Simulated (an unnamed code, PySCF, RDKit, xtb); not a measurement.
# Solving C2H3LiMg, step by step, part 2 of 2

Given the formula C2H3LiMg and nothing else, which arrangement of the atoms is the most stable in the gas at 298.15 K, and what are its properties?

xtb, the unnamed code and PySCF; isolated molecules.

## Step 10: c153 at CCSD(T)/def2-TZVPP

Contents of input.yaml:

```yaml
crystal:
  periodic: [false, false, false]
  atoms:
    - {symbol: C, position_ang: [-0.320017, 0.400690, -0.647766]}
    - {symbol: C, position_ang: [-1.091281, 1.376754, -0.557341]}
    - {symbol: Li, position_ang: [-0.278966, 0.475711, 1.436420]}
    - {symbol: Mg, position_ang: [1.027096, -1.266043, -0.177418]}
    - {symbol: H, position_ang: [1.926570, -2.450586, -1.037971]}
    - {symbol: H, position_ang: [0.797259, -0.866454, 1.638983]}
    - {symbol: H, position_ang: [-1.767922, 2.224539, -0.618587]}
basis:
  gaussian:
    orbitals: def2-TZVPP
correlation:
  method: ccsd_t
  frozen_orbitals: {Li: 0, Mg: 1, C: 1, H: 0}
```

The run is started by

```console
$ dft run input.yaml --threads 1 --pin off --max-ram 2610MiB --events-out events.jsonl --progress --plain --runs-dir runs
```

What it wrote, cut to the lines that bear on the results:

```text
Warning: RAYON_NUM_THREADS=1 ignored (pool sized by the plan → 1); use --threads N
Functional definition: HF
  name "HF"
[...]
1030 factors; integrals over basis functions are off by at most 1.1e-3 eV
[...]
mean field -7742.32893907 eV, -284.5253405717 hartree, gradient 2.2e-6 eV, S^2 0.000000; 0 other end points of the search recorded, 0 dependent functions left out
3 core orbitals not correlated: weight in the atoms' cores, before any rotation towards them, 1.000 or more for the frozen orbitals, at most 0.000 for the correlated occupied ones
reference -7742.32893907 eV, -284.5253405717 hartree; 12, 12 occupied and 140, 140 virtual orbitals, 1030 factors
second order -15.46774916 eV of doubles, -0.00000000 eV of singles
cycle   1  -15.83943167 eV  change   -3.7e-1 eV  update   9.2e-2
[...]
cycle   9  -16.35699897 eV  change   -1.5e-6 eV  update   2.4e-5
perturbative correction -0.57501570 eV, -0.0211314371 hartree
Total energy: -7759.26095373 eV, -285.1475806337 hartree
```

It took 1.7 min on 1 thread of AMD EPYC (Zen 3), shared host; peak memory 1.2 GiB.

For c227a the log finds that unrestricted Hartree-Fock orbitals lie lower, a sign to watch the closed-shell reference there.

## Step 11: Free energies and the winner

Energies in kcal/mol from c153; G adds the thermal terms to the CCSD(T)/def2-TZVPP energy.

```
label                     SMILES     spin  PBE-D3(BJ)/def2-SVP  HF/def2-TZVPP  MP2/def2-TZVPP  CCSD(T)/def2-TZVPP     G  share at equilibrium     T1
 c153  [H]1[MgH][C]2[CH][Li]12 ‡  singlet                  0.0            0.0             0.0                 0.0   0.0               100.0 %  0.010
c227a      [CH2][CH]1[Li][Mg]1 ‡  singlet                 -1.2           12.8            12.1                 9.2  14.1               < 0.1 %  0.013
```

‡ marks the bonded skeleton alone, with all bonds drawn single: no Lewis structure was assigned that passes a check against the bond lengths.

Lowest found: c153, `[H]1[MgH][C]2[CH][Li]12` ‡, a singlet of point group Cs. Bond lengths: C1–C2 1.247 Å, C1–Li3 2.086 Å, C1–Mg4 2.194 Å, Mg4–H5 1.718 Å, Li3–H6 1.732 Å, Mg4–H6 1.874 Å, C2–H7 1.086 Å. Angles: C2–C1–Li3 84.9°, C2–C1–Mg4 163.5°, Li3–C1–Mg4 78.5°, Li3–H6–Mg4 97.4°, C1–C2–H7 172.6°, C1–Li3–H6 95.8°, C1–Mg4–H5 137.5°, C1–Mg4–H6 88.3°, H5–Mg4–H6 134.2°. H6 bridges Li3 and Mg4 (1.732 and 1.874 Å).

```xyz
7

C    -0.3200    0.4007   -0.6478
C    -1.0913    1.3768   -0.5573
Li   -0.2790    0.4757    1.4364
Mg    1.0271   -1.2660   -0.1774
H     1.9266   -2.4506   -1.0380
H     0.7973   -0.8665    1.6390
H    -1.7679    2.2245   -0.6186
```

‡ marks the bonded skeleton alone, with all bonds drawn single: no Lewis structure was assigned that passes a check against the bond lengths.

## Step 12: Density, orbitals and dipole (PBE0/def2-TZVPD)

Contents of input.yaml:

```yaml
crystal:
  periodic: [false, false, false]
  atoms:
    - symbol: C
      position_ang: [-0.320017, 0.400690, -0.647766]
    - symbol: C
      position_ang: [-1.091281, 1.376754, -0.557341]
    - symbol: Li
      position_ang: [-0.278966, 0.475711, 1.436420]
    - symbol: Mg
      position_ang: [1.027096, -1.266043, -0.177418]
    - symbol: H
      position_ang: [1.926570, -2.450586, -1.037971]
    - symbol: H
      position_ang: [0.797259, -0.866454, 1.638983]
    - symbol: H
      position_ang: [-1.767922, 2.224539, -0.618587]
basis:
  gaussian:
    orbitals: def2-TZVPD
hamiltonian:
  xc: pbe0
output: {forces: true, orbitals: {seedname: orbitals}}
```

The run is started by

```console
$ dft run input.yaml --threads 1 --pin off --max-ram 2610MiB --events-out events.jsonl --progress --plain --runs-dir runs
```

What it wrote, cut to the lines that bear on the results:

```text
Warning: RAYON_NUM_THREADS=1 ignored (pool sized by the plan → 1); use --threads N
Functional definition: PBE0
  name "PBE0"
[...]
974 factors; their error is unknown
[...]
mean field -7765.06240146 eV, -285.3607799055 hartree, gradient 4.8e-5 eV, S^2 0.000000; 0 other end points of the search recorded, 0 dependent functions left out
[...]
reference -7765.06245411 eV, -285.3607818402 hartree; 15, 15 occupied and 138, 138 virtual orbitals, 974 factors
Total energy: -7765.06245411 eV, -285.3607818402 hartree
Atom 0 at    -0.320017     0.400690    -0.647766 Å, force    -1.125267     1.424255     0.134252 eV/Å
Atom 1 at    -1.091281     1.376754    -0.557341 Å, force     0.850741    -1.080615    -0.166034 eV/Å
Atom 2 at    -0.278966     0.475711     1.436420 Å, force     0.007593    -0.010063    -0.007643 eV/Å
Atom 3 at     1.027096    -1.266043    -0.177418 Å, force    -0.095793     0.124153     0.063349 eV/Å
Atom 4 at     1.926570    -2.450586    -1.037971 Å, force    -0.030626     0.039547     0.014810 eV/Å
Atom 5 at     0.797259    -0.866454     1.638983 Å, force     0.014172    -0.022451    -0.077702 eV/Å
Atom 6 at    -1.767922     2.224539    -0.618587 Å, force     0.379180    -0.474825     0.038967 eV/Å
Dipole moment:    -0.639245     0.848223     0.717151 e Å
```

Wall time 8.4 s (1 thread of AMD EPYC (Zen 3), shared host).

## Step 13: Frequencies after a tight-binding relaxation (GFN2-xTB)

Contents of start.xyz:

```xyz
7
c153
C     -0.320017     0.400690    -0.647766
C     -1.091281     1.376754    -0.557341
Li    -0.278966     0.475711     1.436420
Mg     1.027096    -1.266043    -0.177418
H      1.926570    -2.450586    -1.037971
H      0.797259    -0.866454     1.638983
H     -1.767922     2.224539    -0.618587
```

The run is started by

```console
$ xtb start.xyz --gfn 2 --ohess tight
```

What it wrote, cut to the lines that bear on the results:

```text
* xtb version 6.7.1
[...]
          :  # basis functions                  25          :
[...]
          :  # electrons                        14          :
[...]
          :  Hamiltonian                  GFN2-xTB          :
[...]
          :  net charge                          0          :
          :  unpaired electrons                  0          :
[...]
   *** convergence criteria satisfied after 15 iterations ***
[...]
   *** GEOMETRY OPTIMIZATION CONVERGED AFTER 15 ITERATIONS ***
[...]
   *** convergence criteria satisfied after 3 iterations ***
[...]
         ::                     SUMMARY                     ::
         :::::::::::::::::::::::::::::::::::::::::::::::::::::
         :: total energy              -6.565427088423 Eh    ::
         :: gradient norm              0.000082422840 Eh/a0 ::
         :: HOMO-LUMO gap              4.233377969513 eV    ::
         ::.................................................::
         :: SCC energy                -6.710457982065 Eh    ::
         :: -> isotropic ES            0.048790496511 Eh    ::
         :: -> anisotropic ES          0.009854826409 Eh    ::
         :: -> anisotropic XC         -0.000834258970 Eh    ::
         :: -> dispersion             -0.003494288988 Eh    ::
         :: repulsion energy           0.145030893642 Eh    ::
         :: add. restraining           0.000000000000 Eh    ::
         :: total charge              -0.000000000000 e     ::
         :::::::::::::::::::::::::::::::::::::::::::::::::::::
[...]
         7        2.0000           -0.3734854             -10.1631 (HOMO)
         8                         -0.2179115              -5.9297 (LUMO)
[...]
     #   Z          covCN         q      C6AA      α(0)
     1   6 C        2.516    -0.228    34.262     9.563
     2   6 C        2.541    -0.115    30.996     9.099
     3   3 Li       3.074     0.456     6.152     4.555
     4  12 Mg       2.565     0.395   106.964    24.113
     5   1 H        0.850    -0.156     8.076     4.453
     6   1 H        0.812    -0.377    42.401    10.224
     7   1 H        0.927     0.025     2.660     2.550
[...]
          | TOTAL ENERGY               -6.565427088391 Eh   |
          | TOTAL ENTHALPY             -6.530220553449 Eh   |
          | TOTAL FREE ENERGY          -6.568462196426 Eh   |
          | GRADIENT NORM               0.000082524004 Eh/α |
[...]
```

## Step 14: Electronic excitations (TD-PBE0/def2-SVPD)

An in-house driver calls PySCF's response routines at TD-PBE0/def2-SVPD; it has no typed input.

What it wrote:

```text
coarse grid: 6736 points
cycle   1  E = -285.1255244650  dE =  1.600e-02  |g| = 3.862e-01  |ddm| = 3.608e+00
cycle   2  E = -285.0790281904  dE =  4.650e-02  |g| = 5.616e-01  |ddm| = 1.373e+00
cycle   3  E = -285.1671996365  dE = -8.817e-02  |g| = 1.680e-01  |ddm| = 1.032e+00
cycle   4  E = -285.1747242406  dE = -7.525e-03  |g| = 2.691e-02  |ddm| = 3.597e-01
cycle   5  E = -285.1749443883  dE = -2.201e-04  |g| = 4.033e-03  |ddm| = 6.881e-02
cycle   6  E = -285.1749517364  dE = -7.348e-06  |g| = 6.074e-04  |ddm| = 1.815e-02
final grid: 60912 points
cycle   7  E = -285.2004531453  dE = -3.338e-05  |g| = 4.855e-03  |ddm| = 5.630e-02
cycle   8  E = -285.2004412323  dE =  1.191e-05  |g| = 8.261e-03  |ddm| = 1.648e-02
cycle   9  E = -285.2004594005  dE = -1.817e-05  |g| = 1.874e-03  |ddm| = 1.369e-02
cycle  10  E = -285.2004603578  dE = -9.574e-07  |g| = 1.549e-04  |ddm| = 3.935e-03
cycle  11  E = -285.2004603677  dE = -9.884e-09  |g| = 3.334e-05  |ddm| = 3.614e-04
cycle  12  E = -285.2004603684  dE = -7.146e-10  |g| = 9.831e-06  |ddm| = 1.034e-04
converged SCF energy = -285.2004603684

Static polarisability (au): isotropic 62.971, principal 51.158 60.506 77.248

Singlet excitations
state   eV       nm        f      main configurations
  1   4.7802    259.4   0.02491   H->L 0.95
  2   4.8168    257.4   0.01291   H->L+1 0.98
  3   5.4471    227.6   0.02480   H-1->L 0.94
  4   5.6084    221.1   0.00271   H-2->L 0.78, H-2->L+2 0.14
  5   5.6820    218.2   0.06339   H-1->L+1 0.92
  6   6.1321    202.2   0.04182   H->L+2 0.43, H-2->L+1 0.27, H-3->L 0.17
  7   6.2158    199.5   0.01208   H->L+3 0.90
  8   6.2596    198.1   0.04966   H->L+2 0.49, H-3->L 0.26, H-2->L+1 0.12

Triplet excitations (Tamm-Dancoff, eV): 4.5156 4.6291 4.8840
```

The roots found:

```
excited state  energy (eV)  strength
            1        4.780    0.0249
            2        4.817    0.0129
            3        5.447    0.0248
            4        5.608    0.0027
            5        5.682    0.0634
            6        6.132    0.0418
            7        6.216    0.0121
            8        6.260    0.0497
```

## Step 15: NMR shieldings (GIAO PBE0/pcSseg-1)

An in-house driver calls PySCF's response routines at GIAO PBE0/pcSseg-1; it has no typed input.

What it wrote:

```text
coarse grid: 6736 points
cycle   1  E = -285.2392414395  dE =  3.523e-02  |g| = 3.956e-01  |ddm| = 2.357e+00
cycle   2  E = -285.1986735646  dE =  4.057e-02  |g| = 5.532e-01  |ddm| = 9.119e-01
cycle   3  E = -285.2806443318  dE = -8.197e-02  |g| = 1.746e-01  |ddm| = 5.507e-01
cycle   4  E = -285.2885713342  dE = -7.927e-03  |g| = 2.503e-02  |ddm| = 1.496e-01
cycle   5  E = -285.2887557281  dE = -1.844e-04  |g| = 4.240e-03  |ddm| = 3.271e-02
cycle   6  E = -285.2887628142  dE = -7.086e-06  |g| = 7.591e-04  |ddm| = 8.179e-03
final grid: 60912 points
cycle   7  E = -285.3044099959  dE = -3.648e-05  |g| = 5.197e-03  |ddm| = 1.895e-02
cycle   8  E = -285.3043993615  dE =  1.063e-05  |g| = 8.153e-03  |ddm| = 1.040e-02
cycle   9  E = -285.3044159906  dE = -1.663e-05  |g| = 2.212e-03  |ddm| = 6.785e-03
cycle  10  E = -285.3044172253  dE = -1.235e-06  |g| = 2.150e-04  |ddm| = 1.833e-03
cycle  11  E = -285.3044172400  dE = -1.468e-08  |g| = 4.911e-05  |ddm| = 2.742e-04
cycle  12  E = -285.3044172410  dE = -9.860e-10  |g| = 8.660e-06  |ddm| = 6.565e-05
converged SCF energy = -285.3044172410

GIAO shielding tensors (ppm)
atom      isotropic    diamagn.    paramagn.     s11        s22        s33       span
  0 C       47.498     268.755    -221.257    -78.908    -54.226    275.629    354.537
  1 C       70.564     262.428    -191.864    -12.739    -11.793    236.223    248.962
  2 Li      87.482     101.394     -13.912     80.505     84.748     97.193     16.689
  3 Mg     476.483     709.488    -233.004    398.192    464.028    567.230    169.038
  4 H       26.922      26.648       0.274     24.610     24.918     31.239      6.629
  5 H       27.560      28.358      -0.798     25.844     26.551     30.286      4.442
  6 H       28.553      31.188      -2.634     23.686     23.990     37.984     14.298
```

Isotropic shieldings (absolute, not shifts):

```
atoms  shielding (ppm)
   C1             47.5
   C2             70.6
  Li3             87.5
  Mg4            476.5
   H5            26.92
   H6            27.56
   H7            28.55
```

## Step 16: The cation at the same geometry (PBE0/def2-TZVPD)

Edit input.yaml of step 12 so:

```diff
@@ -18,6 +18,5 @@
 basis:
-  gaussian:
-    orbitals: def2-TZVPD
-hamiltonian:
-  xc: pbe0
-output: {forces: true, orbitals: {seedname: orbitals}}
+  gaussian: {orbitals: def2-TZVPD}
+total_charge: 1
+magnetization: {spin_polarized: true, initial_magnetization: 1}
+hamiltonian: {xc: {name: PBE0}}
```

The run is started by

```console
$ dft run input.yaml --threads 1 --pin off --max-ram 2610MiB --events-out events.jsonl --progress --plain --runs-dir runs
```

What it wrote:

```text
Warning: RAYON_NUM_THREADS=1 ignored (pool sized by the plan → 1); use --threads N
[... 2 set-up lines as earlier in the session ...]
  parameter a = 0.25
  parameter kappa = 0.804
  parameter beta = 0.06672455060314922
  exchange = (1 - a)*pbe_x(kappa = kappa, mu = beta*pi^2/3) + a*exact_x
  correlation = pbe_c(beta = beta)
974 factors; their error is unknown
mean field evaluation 1: about -7734.1831 eV, gradient 6.0e1 eV
mean field evaluation 2: about -7541.8389 eV, gradient 1.3e2 eV
mean field evaluation 4: about -7753.8814 eV, gradient 2.1e1 eV
mean field evaluation 8: about -7756.0825 eV, gradient 2.3e-1 eV
mean field evaluation 16: about -7756.1282 eV, gradient 3.4e-3 eV
mean field evaluation 32: about -7755.0824 eV, gradient 9.0e0 eV
mean field -7756.12824465 eV, -285.0324556983 hartree, gradient 1.8e-5 eV, S^2 0.769578; 7 other end points of the search recorded, 0 dependent functions left out
reference -7756.12829071 eV, -285.0324573909 hartree; 15, 14 occupied and 138, 139 virtual orbitals, 974 factors
Total energy: -7756.12829071 eV, -285.0324573909 hartree
```

It took 28 s on 1 thread of AMD EPYC (Zen 3), shared host.

Difference from the parent: 8.93 eV.

## Step 17: The anion at the same geometry (PBE0/def2-TZVPD)

Edit input.yaml of step 16 so:

```diff
@@ -18,5 +18,11 @@
 basis:
-  gaussian: {orbitals: def2-TZVPD}
-total_charge: 1
-magnetization: {spin_polarized: true, initial_magnetization: 1}
-hamiltonian: {xc: {name: PBE0}}
+  gaussian:
+    orbitals: def2-TZVPD
+magnetization:
+  spin_polarized: true
+  initial_magnetization: 1
+hamiltonian:
+  xc: pbe0
+scf:
+  lower_state_search: off
+total_charge: -1
```

The run is started by

```console
$ dft run input.yaml --threads 1 --pin off --max-ram 2610MiB --events-out events.jsonl --progress --plain --runs-dir runs
```

What it wrote, cut to the lines that bear on the results:

```text
Warning: RAYON_NUM_THREADS=1 ignored (pool sized by the plan → 1); use --threads N
[... 2 set-up lines as earlier in the session ...]
[...]
974 factors; their error is unknown
[...]
mean field -7765.23766155 eV, -285.3672205949 hartree, gradient 6.1e-6 eV, S^2 0.750457; 0 other end points of the search recorded, 0 dependent functions left out
reference -7765.23771352 eV, -285.3672225048 hartree; 16, 15 occupied and 137, 138 virtual orbitals, 974 factors
Total energy: -7765.23771352 eV, -285.3672225048 hartree
Checks for a lower state left out: stability, starts, cluster_reference, orbital_swaps, neighbouring_geometries, increment
```

Wall time 9.3 s (1 thread of AMD EPYC (Zen 3), shared host).

Parent less the species with the added electron: 0.18 eV.

## Step 18: The triplet at the same geometry (PBE0/def2-TZVPD)

Contents of input.yaml:

```yaml
crystal:
  periodic: [false, false, false]
  atoms:
    - {symbol: C, position_ang: [-0.320017, 0.400690, -0.647766]}
    - {symbol: C, position_ang: [-1.091281, 1.376754, -0.557341]}
    - {symbol: Li, position_ang: [-0.278966, 0.475711, 1.436420]}
    - {symbol: Mg, position_ang: [1.027096, -1.266043, -0.177418]}
    - {symbol: H, position_ang: [1.926570, -2.450586, -1.037971]}
    - {symbol: H, position_ang: [0.797259, -0.866454, 1.638983]}
    - {symbol: H, position_ang: [-1.767922, 2.224539, -0.618587]}
basis:
  gaussian:
    orbitals: def2-TZVPD
total_charge: 0
magnetization:
  spin_polarized: true
  initial_magnetization: 2
hamiltonian:
  xc: pbe0
```

The run is started by

```console
$ dft run input.yaml --threads 1 --pin off --max-ram 2610MiB --events-out events.jsonl --progress --plain --runs-dir runs
```

What it wrote, cut to the lines that bear on the results:

```text
Warning: RAYON_NUM_THREADS=1 ignored (pool sized by the plan → 1); use --threads N
[... 7 set-up lines as earlier in the session ...]
974 factors; their error is unknown
mean field evaluation 1: about -7745.0927 eV, gradient 4.7e1 eV
mean field evaluation 2: about -7560.3936 eV, gradient 1.2e2 eV
mean field evaluation 4: about -7748.8608 eV, gradient 3.1e1 eV
mean field evaluation 8: about -7759.7238 eV, gradient 6.5e0 eV
mean field evaluation 16: about -7760.1770 eV, gradient 1.5e-2 eV
mean field evaluation 32: about -7760.1668 eV, gradient 7.8e-2 eV
mean field -7760.17700348 eV, -285.1812448411 hartree, gradient 5.7e-6 eV, S^2 2.008568; 6 other end points of the search recorded, 0 dependent functions left out
reference -7760.17705607 eV, -285.1812467735 hartree; 16, 14 occupied and 137, 139 virtual orbitals, 974 factors
Total energy: -7760.17705607 eV, -285.1812467735 hartree
```

Wall time 76 s (1 thread of AMD EPYC (Zen 3), shared host).

It lies 4.89 eV above the singlet.

## Step 19: Stability of the closed-shell solution (PBE0/def2-SVP)

Contents of input.py:

```python
from pyscf import gto, dft

mol = gto.M(
    atom='''
C     -0.320017     0.400690    -0.647766
C     -1.091281     1.376754    -0.557341
Li    -0.278966     0.475711     1.436420
Mg     1.027096    -1.266043    -0.177418
H      1.926570    -2.450586    -1.037971
H      0.797259    -0.866454     1.638983
H     -1.767922     2.224539    -0.618587
''',
    verbose=3,
    max_memory=1860,
    basis='def2-svp',
)

mf = dft.RKS(mol, xc='pbe0')
mf = mf.density_fit(auxbasis='def2-universal-jkfit')
mf.max_cycle = 100
mf.grids.level = 3
mf.kernel()
if not mf.converged:
    mf = mf.newton().run(mf.mo_coeff, mf.mo_occ)

e_final = mf.e_tot
print('E = %.10f Eh' % e_final)
mo_i, mo_e, stable_i, stable_e = mf.stability(internal=True, external=True, return_status=True)
print('stable: internal', stable_i, 'external', stable_e)
```

The run is started by

```console
$ OMP_NUM_THREADS=1 python input.py
```

What it wrote:

```text
converged SCF energy = -285.195339469904
E = -285.1953394699 Eh
<class 'pyscf.df.df_jk.DFRKS'> wavefunction is stable in the internal stability analysis
<class 'pyscf.df.df_jk.DFRKS'> wavefunction is stable in the real -> complex stability analysis
<class 'pyscf.df.df_jk.DFRKS'> wavefunction is stable in the RHF/RKS -> UHF/UKS stability analysis
stable: internal True external True
```

## Step 20: Summary of results

What follows sums up all 2 parts.

| quantity | value |
| --- | --- |
| lowest structure found | hydrogen-bridged, singlet, Cs |
| next finalist | [CH2][CH]1[Li][Mg]1 ‡, singlet, 14.1 kcal/mol higher in G |
| share at equilibrium, among the finalists | 100.0 % |
| funnel | 36 starts, 24 minima at GFN2-xTB, 8 screening runs, 3 relaxed, 2 ranked |
| harmonic wavenumbers, lowest and highest (PBE-D3(BJ)/def2-SVP) | 149 and 3339 cm⁻¹ |
| rotational constants, same geometry | 0.6373, 0.1351, 0.1115 cm⁻¹ |
| dipole moment (PBE0/def2-TZVPD) | 6.16 D |
| HOMO energy (PBE0/def2-TZVPD) | -6.70 eV |
| LUMO energy (PBE0/def2-TZVPD) | -1.08 eV |
| HOMO–LUMO gap (PBE0/def2-TZVPD) | 5.62 eV |
| lowest excitation (TD-PBE0/def2-SVPD) | 4.78 eV (f = 0.025) |
| strongest of the states computed, same level | 5.68 eV (f = 0.063) |
| lowest triplet excitation, same level, Tamm-Dancoff | 4.52 eV |
| vertical ionisation energy | 8.93 eV |
| vertical electron affinity | 0.18 eV |
| vertical triplet less singlet | +4.89 eV |

**Reading.** The lowest structure found is a hydrogen-bridged structure, in which H6 bridges Li3 and Mg4 (1.732 and 1.874 Å). It came from a random start; the drawn patterns missed it. Among the finalists first place is clear (14.1 kcal/mol); structures outside the list aren't covered. HF/def2-TZVPP and MP2/def2-TZVPP already put its bonding pattern lowest among the structures in one piece; PBE-D3(BJ)/def2-SVP favours the singlet [CH2][CH]1[Li][Mg]1 ‡. The search is not exhaustive (a finite list of starts, one conformer a finalist), so a lower isomer can't be ruled out. Patterns outside the rules of the enumeration were met only by chance. Bonds to the alkali or alkaline-earth atom are largely ionic, and its place along soft bends is ill-defined. The lowest isomer need not be the one that is made and kept in a bottle, which depends on barriers.

‡ marks the bonded skeleton alone, with all bonds drawn single: no Lewis structure was assigned that passes a check against the bond lengths.
